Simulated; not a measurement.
**N on a two-dimensional sheet of SiC of the honeycomb type: a line through an energy map**

One line of a two-coordinate grid on N on a two-dimensional sheet of SiC of the honeycomb type (2 atoms of substrate and one adsorbate in a 1 × 1 cell): height of N3 above the plane of C1 is varied, at position of N3 along the long diagonal of the hexagonal surface cell, from above C1 = 4.16 Å.

Computed with an electronic-structure code (DFT PBE+D3(BJ), scalar-relativistic, plane waves, PAW, unless a step's input says otherwise).

### Step 1. The system as given

The structure is monoclinic, space group Cm (No. 8). Conventional cell: a = 5.354 Å, b = 3.091 Å, c = 17.000 Å, α = 90.00°, β = 90.00°, γ = 90.00°. C (site symmetry m) has 1 N at 1.27 Å as nearest neighbours. Around Si (site symmetry m) lie 2 N at 1.63 Å and 3 C at 1.78 Å. N (site symmetry m) is surrounded by 1 C at 1.27 Å.

Structure file:

```xyz
3
Lattice="3.0912 0.0000 0.0000 -1.5456 2.6771 0.0000 0.0000 0.0000 17.0000" Properties=species:S:1:pos:R:3 pbc="T T T"
C     0.0000    1.7847    4.0000
Si    1.5456    0.8924    4.0000
N     3.6064   -0.2975    4.4300
```

This is the start of the line's first point, built on a substrate relaxed beforehand with the same method.

### Step 2. Plan of the line

Atoms count from 1 in the order of the input.

N is moved along a line over the surface and along the normal, above a rigid substrate.

First coordinate, position of N3 along the long diagonal of the hexagonal surface cell, from above C1: 9 values from 0.00 to 4.76 Å, periodic. Second coordinate, height of N3 above the plane of C1: 8 values from −0.09 to 3.57 Å.

Nothing else is relaxed. Points are written as (first, second).

### Step 3. Grid point (4.16 Å, 0.43 Å)

A dipole layer in the vacuum cancels the field that periodic copies would set up if the slab's two faces differ.

The input, input.yaml:

```yaml
crystal:
  lattice:
    - [3.0912139046, 0.0, 0.0]
    - [-1.5456069523, 2.6770697699, 0.0]
    - [0.0, 0.0, 17.0]
  atoms:
    - { symbol: C, position: [0.3333333333, 0.6666666667, 0.2352941176] }
    - { symbol: Si, position: [0.6666666667, 0.3333333333, 0.2352941176] }
    - { symbol: "N", position: [1.1111111111, -0.1111111111, 0.2605882353], spin: 3.0 }
basis:
  ecutwfc: 420
kpoints:
  mp_grid: { grid: [9, 9, 1] }
hamiltonian:
  xc: pbe
  dispersion: d3bj
scf:
  occupations: { method: gaussian, width: 0.05 }
output:
  forces: true
  eigenvalues: true
  populations: true
magnetization:
  spin_polarized: true
efield:
  axis: 3
  dipole_correction: true
  ramp_width: 0.04
```

On the command line:

```bash
dft run input.yaml --threads 1 --pin off --max-ram 3072MiB --backend cpu --events-out ev --progress --plain --runs-dir out
```

Standard output (excerpt; [...] marks lines left out):

```text
Warning: RAYON_NUM_THREADS=1 ignored (pool sized by the plan → 1); use --threads N
[...]
Pseudopotentials: kind: paw
Pseudopotential: C, paw, valence charge 4, recommended cutoff 420 eV (normal), C.paw
Pseudopotential: Si, paw, valence charge 4, recommended cutoff 420 eV (normal), Si.paw
Pseudopotential: N, paw, valence charge 5, recommended cutoff 420 eV (normal), N.paw
Functional definition: PBE
[...]
Crystal: 3 atoms, lattice volume = 140.682 Å³
Basis set: ecut = 420 eV, 2721 PW (Γ), exchange–correlation on 48×48×240 points (8 copies of the dense FFT grid, shifted against one another)
Bands: 12, of which v1, the nominal top of the filled ones, is band 7 counted from 1 (6 counted from 0)
Symmetry: 2 space group operations
k-points: 25 of 81 (time reversal used)
[...]
Starting moments: Σ|m| = 3 μB on 1 of 3 sites
[...]
SCF iter   1: F=—  HF=-1264.996122 eV  |F-HF|=—  |Δ(HF+E_count)|=         —  Δρ=7.74e-2 (↑4.17e-2 ↓7.74e-2)  dr2=1.20e1  dr2_m=2.84e0  M=0.893 μB ∫|m|=0.994 μB  β_m=0.30  ethr=3.10e-3  p=-0.000 e·Å  D=-9.44e-8 V/Å  ΔV_dip=0.00 eV  dr2_dipole=1.87e-2  V_vac-E_F(+/−)=8.07/8.07 eV  ⟨swp⟩=9.6 [...]
spin-set hold released at iteration 6 (site moments contracting): the magnetisation degrees of freedom join the quasi-Newton model from the next iteration; the mixer history was flushed
[...]
density mixer auto → broyden: no gap read (density of states about μ 0.89 of a free-electron gas's, 8 screened modes)
[...]
WARN: the starting moments were not kept: the SCF closed with an absolute magnetisation of 6.4e-6 μB, where they sum to 3 μB in size (1 site). That is at most 0.1 of that sum. Measured as dr2_m measures the in/out step, that magnetisation stands 1.5e-11 eV from none, at or under the [...]
this state was not tested for a lower state beside it, because the mixer in use, unlike msr1, does not test its closes by its own steps (another_mixer; see scf.mixing.algorithm and scf.lower_state_search)
SCF converged after 21 iterations
Magnetization: -0.0000 μB (6.5000 up, 6.5000 down)
Absolute magnetization: 0.0000 μB (∫|ρ↑−ρ↓|, with the PAW one-centre terms)
Spin contamination: 0.0000 ħ² per cell (⟨S²⟩ above its minimum at these occupations)
Per-site moments (μB) at R_I (Å): [(-1.051109598080357e-6, 0.5218646630275052), (-5.141269171337687e-9, 0.6730552380324887), (-7.118320069571363e-7, 0.5218646630275052)]
Free energy (F): -1263.521690 eV
[...]
E sigma→0 (E₀):  -1263.520795 eV
Entropy (-TS):   -0.001790 eV (-0.597 meV/atom)
Fermi energy:    -0.535754 eV
Dipole field:    D = 0.050652 V/Å  (p = 0.039379 e·Å, saw-weighted, corrected)
Work function:   Φ+ = 3.0078 eV   Φ− = 3.8688 eV
Levels:          The Fermi level and band energies are counted from a zero that moves with the ramp; work functions are not
[...]
--- Forces (eV/Å), atoms counted from 1 ---
  atom   1  C      5.15335808    -2.97529268    -6.90363764
  atom   2  Si    -1.39286888     0.80417322    -2.95426012
  atom   3  N     -3.76048944     2.17111959     9.85790082
[...]
--- Band table (eV; the first three rows and the last of 50) ---
  k-point 0 ↑: bands = ["-24.6453", "-11.3824", "-10.6520", "-10.3770", "-6.6338", "-4.0880", "-1.5469", "1.2463", "1.8525", "2.5269", "3.0046", "3.8783"]
[...]
--- Löwdin populations: 3 sites ---
  site symbol       q [e]    m [muB]
     0      C      4.5099    -0.0000
     1     Si      2.6093    -0.0000
     2      N      5.5631    -0.0000
  spilling = 0.024441 (of n_electrons = 13.000000)
```

It took 22 s on 1 thread of Arm Neoverse V2, shared host; peak memory 0.44 GiB.

This gives work function 3.01 eV (top face), 3.87 eV (bottom face); dipole along +c 0.039 e·Å per cell.

### Step 4. Grid point (4.16 Å, 0.94 Å)

input.yaml: that of step 3 with these lines changed.

```diff
@@ -8,3 +8,3 @@
     - { symbol: Si, position: [0.6666666667, 0.3333333333, 0.2352941176] }
-    - { symbol: "N", position: [1.1111111111, -0.1111111111, 0.2605882353], spin: 3.0 }
+    - { symbol: "N", position: [1.1111111111, -0.1111111111, 0.2905882353], spin: 3.0 }
 basis:
```

On the command line:

```bash
dft run input.yaml --threads 1 --pin off --max-ram 3072MiB --backend cpu --events-out ev --progress --plain --runs-dir out
```

Standard output (excerpt; [...] marks lines left out):

```text
Warning: RAYON_NUM_THREADS=1 ignored (pool sized by the plan → 1); use --threads N
[...]
Pseudopotentials: kind: paw
Pseudopotential: C, paw, valence charge 4, recommended cutoff 420 eV (normal), C.paw
Pseudopotential: Si, paw, valence charge 4, recommended cutoff 420 eV (normal), Si.paw
Pseudopotential: N, paw, valence charge 5, recommended cutoff 420 eV (normal), N.paw
Functional definition: PBE
[...]
Crystal: 3 atoms, lattice volume = 140.682 Å³
Basis set: ecut = 420 eV, 2721 PW (Γ), exchange–correlation on 48×48×240 points (8 copies of the dense FFT grid, shifted against one another)
Bands: 12, of which v1, the nominal top of the filled ones, is band 7 counted from 1 (6 counted from 0)
Symmetry: 2 space group operations
k-points: 25 of 81 (time reversal used)
[...]
Starting moments: Σ|m| = 3 μB on 1 of 3 sites
[...]
Free energy (F): -1266.586195 eV
[...]
E sigma→0 (E₀):  -1266.585220 eV
Entropy (-TS):   -0.001950 eV (-0.650 meV/atom)
Fermi energy:    -2.099958 eV
Dipole field:    D = -0.113489 V/Å  (p = -0.088233 e·Å, saw-weighted, corrected)
Work function:   Φ+ = 6.0022 eV   Φ− = 4.0729 eV
Levels:          The Fermi level and band energies are counted from a zero that moves with the ramp; work functions are not
[...]
--- Forces (eV/Å), atoms counted from 1 ---
  atom   1  C     -1.63789183     0.94563729    -2.69851336
  atom   2  Si    -1.08458809     0.62618722     1.06444107
  atom   3  N      2.72248092    -1.57182509     1.63406984
[...]
--- Band table (eV; the first three rows and the last of 50) ---
  k-point 0 ↑: bands = ["-22.3356", "-12.5653", "-8.4525", "-7.7132", "-5.1022", "-4.1240", "-4.0984", "0.3000", "1.2458", "2.4439", "3.3487", "3.6803"]
[...]
--- Löwdin populations: 3 sites ---
  site symbol       q [e]    m [muB]
     0      C      4.6064     0.1174
     1     Si      2.6500     0.0284
     2      N      5.5020     0.1741
  spilling = 0.018583 (of n_electrons = 13.000000)
```

Wall time 17 s (1 thread of Arm Neoverse V2, shared host); peak memory 0.45 GiB.

Read from this run: work function 6.00 eV (top face), 4.07 eV (bottom face); dipole along +c -0.088 e·Å per cell.

### Step 5. The run at (4.16 Å, 1.46 Å)

input.yaml: that of step 4 with these lines changed.

```diff
@@ -8,3 +8,3 @@
     - { symbol: Si, position: [0.6666666667, 0.3333333333, 0.2352941176] }
-    - { symbol: "N", position: [1.1111111111, -0.1111111111, 0.2905882353], spin: 3.0 }
+    - { symbol: "N", position: [1.1111111111, -0.1111111111, 0.3211764706], spin: 3.0 }
 basis:
```

On the command line:

```bash
dft run input.yaml --threads 1 --pin off --max-ram 3072MiB --backend cpu --events-out ev --progress --plain --runs-dir out
```

Standard output (excerpt; [...] marks lines left out):

```text
Warning: RAYON_NUM_THREADS=1 ignored (pool sized by the plan → 1); use --threads N
[...]
Pseudopotentials: kind: paw
Pseudopotential: C, paw, valence charge 4, recommended cutoff 420 eV (normal), C.paw
Pseudopotential: Si, paw, valence charge 4, recommended cutoff 420 eV (normal), Si.paw
Pseudopotential: N, paw, valence charge 5, recommended cutoff 420 eV (normal), N.paw
Functional definition: PBE
[...]
Crystal: 3 atoms, lattice volume = 140.682 Å³
Basis set: ecut = 420 eV, 2721 PW (Γ), exchange–correlation on 48×48×240 points (8 copies of the dense FFT grid, shifted against one another)
Bands: 12, of which v1, the nominal top of the filled ones, is band 7 counted from 1 (6 counted from 0)
Symmetry: 2 space group operations
k-points: 25 of 81 (time reversal used)
[...]
Starting moments: Σ|m| = 3 μB on 1 of 3 sites
[...]
Free energy (F): -1266.239452 eV
[...]
E sigma→0 (E₀):  -1266.238930 eV
Entropy (-TS):   -0.001045 eV (-0.348 meV/atom)
Fermi energy:    -2.463605 eV
Dipole field:    D = -0.184411 V/Å  (p = -0.143371 e·Å, saw-weighted, corrected)
Work function:   Φ+ = 6.9432 eV   Φ− = 3.8082 eV
Levels:          The Fermi level and band energies are counted from a zero that moves with the ramp; work functions are not
[...]
--- Forces (eV/Å), atoms counted from 1 ---
  atom   1  C     -1.51308146     0.87357799    -1.23516557
  atom   2  Si    -0.49053617     0.28321119     3.05787698
  atom   3  N      2.00362342    -1.15679252    -1.82269009
[...]
--- Band table (eV; the first three rows and the last of 50) ---
  k-point 0 ↑: bands = ["-19.7115", "-14.2363", "-6.7216", "-5.6089", "-5.5946", "-3.6312", "-3.2904", "-1.1006", "0.8730", "2.1070", "3.1352", "4.1156"]
[...]
--- Löwdin populations: 3 sites ---
  site symbol       q [e]    m [muB]
     0      C      4.7284     0.0673
     1     Si      2.7721    -0.0299
     2      N      5.3256     0.9552
  spilling = 0.013375 (of n_electrons = 13.000000)
```

Wall time 15 s (1 thread of Arm Neoverse V2, shared host); peak memory 0.44 GiB.

This gives work function 6.94 eV (top face), 3.81 eV (bottom face); dipole along +c -0.143 e·Å per cell.

### Step 6. Grid point (4.16 Å, 2.87 Å)

input.yaml: that of step 5 with these lines changed.

```diff
@@ -8,3 +8,3 @@
     - { symbol: Si, position: [0.6666666667, 0.3333333333, 0.2352941176] }
-    - { symbol: "N", position: [1.1111111111, -0.1111111111, 0.3211764706], spin: 3.0 }
+    - { symbol: "N", position: [1.1111111111, -0.1111111111, 0.4041176471], spin: 3.0 }
 basis:
```

On the command line:

```bash
dft run input.yaml --threads 1 --pin off --max-ram 3072MiB --backend cpu --events-out ev --progress --plain --runs-dir out
```

Standard output (excerpt; [...] marks lines left out):

```text
Warning: RAYON_NUM_THREADS=1 ignored (pool sized by the plan → 1); use --threads N
[...]
Pseudopotentials: kind: paw
Pseudopotential: C, paw, valence charge 4, recommended cutoff 420 eV (normal), C.paw
Pseudopotential: Si, paw, valence charge 4, recommended cutoff 420 eV (normal), Si.paw
Pseudopotential: N, paw, valence charge 5, recommended cutoff 420 eV (normal), N.paw
Functional definition: PBE
[...]
Crystal: 3 atoms, lattice volume = 140.682 Å³
Basis set: ecut = 420 eV, 2721 PW (Γ), exchange–correlation on 48×48×240 points (8 copies of the dense FFT grid, shifted against one another)
Bands: 12, of which v1, the nominal top of the filled ones, is band 7 counted from 1 (6 counted from 0)
Symmetry: 2 space group operations
k-points: 25 of 81 (time reversal used)
[...]
Starting moments: Σ|m| = 3 μB on 1 of 3 sites
[...]
Free energy (F): -1265.214655 eV
[...]
E sigma→0 (E₀):  -1265.214655 eV
Fermi energy:    -2.424442 eV
Dipole field:    D = -0.072151 V/Å  (p = -0.056094 e·Å, saw-weighted, corrected)
Work function:   Φ+ = 5.9529 eV   Φ− = 4.7264 eV
Levels:          The Fermi level and band energies are counted from a zero that moves with the ramp; work functions are not
[...]
--- Forces (eV/Å), atoms counted from 1 ---
  atom   1  C      0.06893488    -0.03979957    -0.20041295
  atom   2  Si    -0.02494041     0.01439935     0.28881964
  atom   3  N     -0.04399826     0.02540241    -0.08841591
[...]
--- Band table (eV; the first three rows and the last of 50) ---
  k-point 0 ↑: bands = ["-16.9907", "-16.3610", "-6.8203", "-4.7814", "-4.1042", "-4.1020", "-3.7144", "-3.6804", "0.9361", "2.5783", "3.0422", "3.9468"]
[...]
--- Löwdin populations: 3 sites ---
  site symbol       q [e]    m [muB]
     0      C      4.9921     0.0933
     1     Si      2.8559    -0.0124
     2      N      5.0434     2.9162
  spilling = 0.008354 (of n_electrons = 13.000000)
```

Wall time 12 s (1 thread of Arm Neoverse V2, shared host); peak memory 0.44 GiB.

Read from this run: gap on the mesh 0.53 eV (a mesh can miss band crossings, so it may be none); dipole along +c -0.056 e·Å per cell.

### Step 7. Grid point (4.16 Å, 3.57 Å)

input.yaml: that of step 6 with these lines changed.

```diff
@@ -8,3 +8,3 @@
     - { symbol: Si, position: [0.6666666667, 0.3333333333, 0.2352941176] }
-    - { symbol: "N", position: [1.1111111111, -0.1111111111, 0.4041176471], spin: 3.0 }
+    - { symbol: "N", position: [1.1111111111, -0.1111111111, 0.4452941176], spin: 3.0 }
 basis:
```

On the command line:

```bash
dft run input.yaml --threads 1 --pin off --max-ram 3072MiB --backend cpu --events-out ev --progress --plain --runs-dir out
```

Standard output (excerpt; [...] marks lines left out):

```text
Warning: RAYON_NUM_THREADS=1 ignored (pool sized by the plan → 1); use --threads N
[...]
Pseudopotentials: kind: paw
Pseudopotential: C, paw, valence charge 4, recommended cutoff 420 eV (normal), C.paw
Pseudopotential: Si, paw, valence charge 4, recommended cutoff 420 eV (normal), Si.paw
Pseudopotential: N, paw, valence charge 5, recommended cutoff 420 eV (normal), N.paw
Functional definition: PBE
[...]
Crystal: 3 atoms, lattice volume = 140.682 Å³
Basis set: ecut = 420 eV, 2721 PW (Γ), exchange–correlation on 48×48×240 points (8 copies of the dense FFT grid, shifted against one another)
Bands: 12, of which v1, the nominal top of the filled ones, is band 7 counted from 1 (6 counted from 0)
Symmetry: 2 space group operations
k-points: 25 of 81 (time reversal used)
[...]
Starting moments: Σ|m| = 3 μB on 1 of 3 sites
[...]
Free energy (F): -1265.144159 eV
[...]
E sigma→0 (E₀):  -1265.144116 eV
Entropy (-TS):   -0.000085 eV (-0.028 meV/atom)
Fermi energy:    -2.370001 eV
Dipole field:    D = -0.038852 V/Å  (p = -0.030206 e·Å, saw-weighted, corrected)
Work function:   Φ+ = 5.5973 eV   Φ− = 4.9368 eV
Levels:          The Fermi level and band energies are counted from a zero that moves with the ramp; work functions are not
[...]
--- Forces (eV/Å), atoms counted from 1 ---
  atom   1  C      0.01009855    -0.00583040    -0.03711875
  atom   2  Si    -0.00368671     0.00212852     0.12456978
  atom   3  N     -0.00641184     0.00370188    -0.08741738
[...]
--- Band table (eV; the first three rows and the last of 50) ---
  k-point 0 ↑: bands = ["-17.0993", "-16.1667", "-6.3633", "-5.3164", "-3.9530", "-3.9469", "-3.7941", "-3.7936", "0.9340", "2.7142", "2.7469", "4.1262"]
[...]
--- Löwdin populations: 3 sites ---
  site symbol       q [e]    m [muB]
     0      C      5.0163     0.0280
     1     Si      2.8632    -0.0066
     2      N      5.0119     2.9774
  spilling = 0.008352 (of n_electrons = 13.000000)
```

Run time: 11 s. Hardware: 1 thread of Arm Neoverse V2, shared host; peak memory 0.44 GiB.

From the log: gap on the mesh 0.16 eV (a mesh can miss band crossings, so it may be none); dipole along +c -0.030 e·Å per cell.

### Step 8. The line in numbers

```
height of N3 above the plane of C1 (Å)  step  energy (eV)  slope (eV per Å)  band gap on the k-mesh (eV)  magnetic moment (μB per cell)  dipole moment (e·Å)
                                  0.43     3         3.06              −9.9                         0.00                           0.00                0.039
                                  0.94     4         0.00              −1.6                         0.00                           0.33               −0.088
                                  1.46     5         0.35               1.8                         0.00                           1.00               −0.143
                                  1.97     –         1.39               0.8                         0.00                           2.03               −0.117
                                  2.37     –         1.38              −0.2                         0.30                           3.00               −0.074
                                  2.87     6         1.37               0.1                         0.53                           3.00               −0.056
                                  3.57     7         1.44               0.1                         0.16                           3.00               −0.030
```

Energies count from the lowest point of the line. Rows without a step come from runs not printed here or follow by symmetry. Slopes come from the forces and the stress, not from differences of energies.

What this shows: The lowest point of the line is at 0.94 Å. The line crosses 2 dips; the next, at 2.87 Å, lies 1.37 eV higher. The highest point, at 0.43 Å, lies 3.06 eV above the lowest. The gap on the mesh closes on part of the line. This is one cut through a surface in two coordinates; the map's lowest point lies off it. Between some neighbouring points the energy changes steeply; a change of electronic state there was not ruled out. The host is rigid and the atom is kept to this plane, so wells and barriers of the map are not those of diffusion. The gap on the mesh closes on part of the grid.
